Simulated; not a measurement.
# MgZn3Te4: the cost of one run

Method: DFT PBE, scalar-relativistic, plane waves, PAW.

## (1) The system as given

Symmetry: I4/mmm, No. 139, tetragonal system. The conventional cell has a = 5.841 Å, b = 5.841 Å, c = 11.681 Å, α = 90.00°, β = 90.00°, γ = 90.00°. Mg (site symmetry 4/mmm) is surrounded by 6 Te at 2.92 Å. Around Zn (site symmetry -4m2) lie 6 Te at 2.92 Å. Zn (site symmetry 4/mmm) is surrounded by 6 Te at 2.92 Å. Te (site symmetry mmm) is surrounded by 2 Mg at 2.92 Å and 4 Zn at 2.92 Å. Te (site symmetry 4mm) has 1 Mg at 2.92 Å and 5 Zn at 2.92 Å as nearest neighbours.

Structure file:

```
CELL_PARAMETERS angstrom
-2.92032 2.92032 5.84064
2.92032 -2.92032 5.84064
2.92032 2.92032 -5.84064
ATOMIC_POSITIONS crystal
Mg 0.50000 0.50000 0.00000
Zn 0.75000 0.25000 0.50000
Zn 0.25000 0.75000 0.50000
Zn 0.00000 0.00000 0.00000
Te 0.50000 0.00000 0.50000
Te 0.00000 0.50000 0.50000
Te 0.25000 0.25000 0.00000
Te 0.75000 0.75000 0.00000
```

The start is an ordering of an alloy on its end members' structure types: elements ordered on the sites of the ZnTe type, Zn/Mg on Zn (I4/mmm, No. 139).

## (2) Probe: one point on a coarse mesh

Input file input.yaml:

```yaml
crystal:
  lattice:
    - [-2.92032064, 2.92032064, 5.84064128]
    - [2.92032064, -2.92032064, 5.84064128]
    - [2.92032064, 2.92032064, -5.84064128]
  atoms:
    - { symbol: Mg, position: [0.5, 0.5, 0.0] }
    - { symbol: Zn, position: [0.75, 0.25, 0.5] }
    - { symbol: Zn, position: [0.25, 0.75, 0.5] }
    - { symbol: Zn, position: [0.0, 0.0, 0.0] }
    - { symbol: Te, position: [0.5, 0.0, 0.5] }
    - { symbol: Te, position: [0.0, 0.5, 0.5] }
    - { symbol: Te, position: [0.25, 0.25, 0.0] }
    - { symbol: Te, position: [0.75, 0.75, 0.0] }
basis:
  ecutwfc: 420
kpoints:
  mp_grid: { grid: [4, 4, 4] }
hamiltonian:
  xc: pbe
scf:
  occupations: { method: gaussian, width: 0.1 }
  lower_state_search: "off"
output:
  forces: true
  stress: true
  eigenvalues: true
```

Started as:

```bash
$ dft run input.yaml --threads 1 --pin off --max-ram 2560MiB --backend cpu --events-out ev --progress --plain --runs-dir out
```

**Question.** How long does this run take on 1 thread of Intel Xeon 6975P-C (Granite Rapids), shared host, and how much memory does it need?

About 7.6 s, with a peak of 0.59 GiB.
